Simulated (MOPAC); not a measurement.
# CH4GeOSe (SMILES O=C[Se][GeH3]): levels of theory compared

Wanted: a comparison of 5 runs (AM1, MNDO, PM6, PM6-D3H4, PM7) of CH4GeOSe. 

The calculation is run with MOPAC 23.2.5.

## 1. Starting point

CH4GeOSe: 8 atoms, total charge 0, spin state singlet. As SMILES, `O=C[Se][GeH3]`. The shape comes from a force field and isn't a relaxed structure. This is one conformer, not always the lowest.

Bond lengths: O1–C2 1.238 Å, C2–Se3 1.924 Å, Se3–Ge4 2.441 Å, C2–H5 1.069 Å, Ge4–H6 1.558 Å, Ge4–H7 1.505 Å, Ge4–H8 1.547 Å. Angles: O1–C2–Se3 118.7°, C2–Se3–Ge4 88.6°, O1–C2–H5 121.1°, Se3–C2–H5 120.2°, Se3–Ge4–H6 106.7°, Se3–Ge4–H7 110.3°, Se3–Ge4–H8 107.2°, H6–Ge4–H7 112.4°, H6–Ge4–H8 109.2°, H7–Ge4–H8 110.7°.

## 2. Energy and gradient at AM1 (run 1)

The input, calc.mop:

```
AM1 DISP GRADIENTS BONDS 1SCF AUX(PRECISION=6) THREADS=1
gradient of CH4GeOSe

O 0.177000 1 1.459400 1 -1.872600 1
C -0.658900 1 1.278000 1 -0.978000 1
Se -1.395900 1 -0.483800 1 -0.746900 1
Ge 0.478900 1 -1.010100 1 0.725500 1
H -0.950900 1 2.073800 1 -0.326200 1
H 0.382600 1 -0.036600 1 1.938000 1
H 1.780600 1 -0.875900 1 -0.016900 1
H 0.278600 1 -2.462000 1 1.221400 1
```

Launch:

```
$ mopac calc.mop
```

calc.out:

```text
MOPAC v23.2.5
AM1 CALCULATION RESULTS
[...]
           Empirical Formula: C H4 O Se Ge  =     8 atoms
      MOLECULAR POINT GROUP   :   C1
[...]
     SCF FIELD WAS ACHIEVED
[...]
                              SUM =          6.07134 KCAL/MOL = FINAL HEAT OF FORMATION
          TOTAL ENERGY            =       -729.73827 EV
          ELECTRONIC ENERGY       =      -1953.78587 EV
          CORE-CORE REPULSION     =       1224.04759 EV
          COSMO AREA              =        130.28 SQUARE ANGSTROMS
          COSMO VOLUME            =        123.85 CUBIC ANGSTROMS
          GRADIENT NORM           =         96.46742          =       34.10639 PER ATOM
          IONIZATION POTENTIAL    =          8.197925 EV
          HOMO LUMO ENERGIES (EV) =         -8.198 -2.239
          NO. OF FILLED LEVELS    =         12
          MOLECULAR WEIGHT        =        183.5920         POINT GROUP:  C1
[...]
                             CARTESIAN COORDINATES
   1    O        0.177000000     1.459400000    -1.872600000
   2    C       -0.658900000     1.278000000    -0.978000000
   3   Se       -1.395900000    -0.483800000    -0.746900000
   4   Ge        0.478900000    -1.010100000     0.725500000
   5    H       -0.950900000     2.073800000    -0.326200000
   6    H        0.382600000    -0.036600000     1.938000000
   7    H        1.780600000    -0.875900000    -0.016900000
   8    H        0.278600000    -2.462000000     1.221400000
           Empirical Formula: C H4 O Se Ge  =     8 atoms
      MOLECULAR POINT GROUP   :   C1
[...]
              NET ATOMIC CHARGES AND DIPOLE CONTRIBUTIONS
  ATOM NO.   TYPE          CHARGE      No. of ELECS.   s-Pop       p-Pop
    1          O          -0.234110        6.2341     1.91230     4.32181
    2          C           0.075104        3.9249     1.33162     2.59328
    3         Se          -0.053046        6.0530     1.97384     4.07920
    4         Ge           0.031598        3.9684     0.96146     3.00694
    5          H           0.122256        0.8777     0.87774
    6          H           0.012350        0.9877     0.98765
    7          H           0.017527        0.9825     0.98247
    8          H           0.028321        0.9717     0.97168
 DIPOLE           X         Y         Z       TOTAL
 POINT-CHG.    -0.356    -0.403     2.141     2.208
 HYBRID         0.297     0.601     0.179     0.694
 SUM           -0.059     0.198     2.320     2.329
[...]
 * JOB ENDED NORMALLY *
[...]
```

Run time: 0.04 s. Hardware: 1 thread of Arm Neoverse N1, shared host.

## 3. Energy and gradient at MNDO (run 2)

The input, ch4geose.mop:

```
MNDO 1SCF BONDS DISP GRADIENTS AUX(PRECISION=6) THREADS=1
CH4GeOSe

O 0.177000 1 1.459400 1 -1.872600 1
C -0.658900 1 1.278000 1 -0.978000 1
Se -1.395900 1 -0.483800 1 -0.746900 1
Ge 0.478900 1 -1.010100 1 0.725500 1
H -0.950900 1 2.073800 1 -0.326200 1
H 0.382600 1 -0.036600 1 1.938000 1
H 1.780600 1 -0.875900 1 -0.016900 1
H 0.278600 1 -2.462000 1 1.221400 1
```

Launch:

```
$ mopac ch4geose.mop
```

ch4geose.out:

```text
MOPAC v23.2.5
MNDO CALCULATION RESULTS
[...]
           Empirical Formula: C H4 O Se Ge  =     8 atoms
      MOLECULAR POINT GROUP   :   C1
[...]
     SCF FIELD WAS ACHIEVED
[...]
                              SUM =        -16.52258 KCAL/MOL = FINAL HEAT OF FORMATION
          TOTAL ENERGY            =       -753.28980 EV
          ELECTRONIC ENERGY       =      -2013.17907 EV
          CORE-CORE REPULSION     =       1259.88927 EV
          COSMO AREA              =        130.28 SQUARE ANGSTROMS
          COSMO VOLUME            =        123.85 CUBIC ANGSTROMS
          GRADIENT NORM           =        152.33826          =       53.85971 PER ATOM
          IONIZATION POTENTIAL    =          9.783495 EV
          HOMO LUMO ENERGIES (EV) =         -9.783 -1.461
          NO. OF FILLED LEVELS    =         12
          MOLECULAR WEIGHT        =        183.5920         POINT GROUP:  C1
[...]
                             CARTESIAN COORDINATES
   1    O        0.177000000     1.459400000    -1.872600000
   2    C       -0.658900000     1.278000000    -0.978000000
   3   Se       -1.395900000    -0.483800000    -0.746900000
   4   Ge        0.478900000    -1.010100000     0.725500000
   5    H       -0.950900000     2.073800000    -0.326200000
   6    H        0.382600000    -0.036600000     1.938000000
   7    H        1.780600000    -0.875900000    -0.016900000
   8    H        0.278600000    -2.462000000     1.221400000
           Empirical Formula: C H4 O Se Ge  =     8 atoms
      MOLECULAR POINT GROUP   :   C1
[...]
              NET ATOMIC CHARGES AND DIPOLE CONTRIBUTIONS
  ATOM NO.   TYPE          CHARGE      No. of ELECS.   s-Pop       p-Pop
    1          O          -0.246501        6.2465     1.89121     4.35529
    2          C           0.280090        3.7199     1.27607     2.44384
    3         Se          -0.650497        6.6505     1.94839     4.70210
    4         Ge           1.696924        2.3031     0.84598     1.45710
    5          H           0.053425        0.9466     0.94658
    6          H          -0.381451        1.3815     1.38145
    7          H          -0.379281        1.3793     1.37928
    8          H          -0.372708        1.3727     1.37271
 DIPOLE           X         Y         Z       TOTAL
 POINT-CHG.     2.481    -0.128     3.358     4.177
 HYBRID        -0.233     0.234     0.128     0.355
 SUM            2.248     0.107     3.487     4.150
[...]
 * JOB ENDED NORMALLY *
[...]
```

It took 0.04 s on 1 thread of Arm Neoverse N1, shared host.

Runs 3 to 4 aren't shown in full; the table further down has their settings and results.

## 4. Energy and forces at PM7 (run 5)

The input, job.mop:

```
PM7 1SCF DISP GRADIENTS BONDS AUX(PRECISION=9) THREADS=1
CH4GeOSe, PM7

O 0.177000 1 1.459400 1 -1.872600 1
C -0.658900 1 1.278000 1 -0.978000 1
Se -1.395900 1 -0.483800 1 -0.746900 1
Ge 0.478900 1 -1.010100 1 0.725500 1
H -0.950900 1 2.073800 1 -0.326200 1
H 0.382600 1 -0.036600 1 1.938000 1
H 1.780600 1 -0.875900 1 -0.016900 1
H 0.278600 1 -2.462000 1 1.221400 1
```

Launch:

```
$ mopac job.mop
```

job.out:

```text
MOPAC v23.2.5
PM7 CALCULATION RESULTS
[...]
           Empirical Formula: C H4 O Se Ge  =     8 atoms
      MOLECULAR POINT GROUP   :   C1
[...]
     SCF FIELD WAS ACHIEVED
[...]
                              SUM =          2.16071 KCAL/MOL = FINAL HEAT OF FORMATION
          TOTAL ENERGY            =       -717.44666 EV
          ELECTRONIC ENERGY       =      -1865.00627 EV
          CORE-CORE REPULSION     =       1147.55961 EV
          COSMO AREA              =        130.28 SQUARE ANGSTROMS
          COSMO VOLUME            =        123.85 CUBIC ANGSTROMS
          GRADIENT NORM           =        126.02713          =       44.55732 PER ATOM
          IONIZATION POTENTIAL    =          8.704947 EV
          HOMO LUMO ENERGIES (EV) =         -8.705 -2.318
          NO. OF FILLED LEVELS    =         12
          MOLECULAR WEIGHT        =        183.5920         POINT GROUP:  C1
[...]
                             CARTESIAN COORDINATES
   1    O        0.177000000     1.459400000    -1.872600000
   2    C       -0.658900000     1.278000000    -0.978000000
   3   Se       -1.395900000    -0.483800000    -0.746900000
   4   Ge        0.478900000    -1.010100000     0.725500000
   5    H       -0.950900000     2.073800000    -0.326200000
   6    H        0.382600000    -0.036600000     1.938000000
   7    H        1.780600000    -0.875900000    -0.016900000
   8    H        0.278600000    -2.462000000     1.221400000
           Empirical Formula: C H4 O Se Ge  =     8 atoms
      MOLECULAR POINT GROUP   :   C1
[...]
              NET ATOMIC CHARGES AND DIPOLE CONTRIBUTIONS
  ATOM NO.   TYPE          CHARGE      No. of ELECS.   s-Pop       p-Pop
    1          O          -0.346945        6.3469     1.89527     4.45167
    2          C           0.144414        3.8556     1.20356     2.65203
    3         Se           0.058323        5.9417     1.96577     3.97591
    4         Ge          -0.224763        4.2248     0.99640     3.22836
    5          H           0.127933        0.8721     0.87207
    6          H           0.072512        0.9275     0.92749
    7          H           0.078827        0.9212     0.92117
    8          H           0.089700        0.9103     0.91030
 DIPOLE           X         Y         Z       TOTAL
 POINT-CHG.    -1.317    -0.721     2.444     2.869
 HYBRID         0.712     0.626    -0.056     0.950
 SUM           -0.605    -0.095     2.388     2.465
[...]
 * JOB ENDED NORMALLY *
[...]
```

It took 0.04 s on 1 thread of Arm Neoverse N1, shared host.

## 5. All runs side by side

| run | level | heat of formation (kcal/mol) | dipole moment (D) | HOMO energy (eV) | LUMO energy (eV) | wall time |
| --- | --- | --- | --- | --- | --- | --- |
| 1 | AM1 | 6.07 | 2.33 | -8.20 | -2.24 | 0.04 s |
| 2 | MNDO | -16.52 | 4.15 | -9.78 | -1.46 | 0.04 s |
| 3 | PM6 | -29.17 | 2.82 | -9.03 | -1.75 | 0.04 s |
| 4 | PM6-D3H4 | -29.52 | 2.82 | -9.03 | -1.75 | 0.04 s |
| 5 | PM7 | 2.16 | 2.47 | -8.71 | -2.32 | 0.04 s |

## 6. Summary of results

| quantity | value |
| --- | --- |
| run 5: total energy | -26.36568 Eh |
| run 5: dipole moment | 2.47 D |
| run 5: HOMO energy | -8.71 eV |
| run 5: LUMO energy | -2.32 eV |
| run 5: HOMO–LUMO gap | 6.39 eV |
| run 5: dispersion energy | -0.68 kJ/mol |
| run 5: heat of formation at this unrelaxed shape | 2.2 kcal/mol |
| run 5: largest force on an atom | 3.937 eV/Å |

**Reading.** The dipole moment runs from 2.33 D (AM1) to 4.15 D (MNDO). The HOMO–LUMO gap runs from 5.96 eV (AM1) to 8.32 eV (MNDO). All runs together took 0.2 s, the longest 0.04 s.
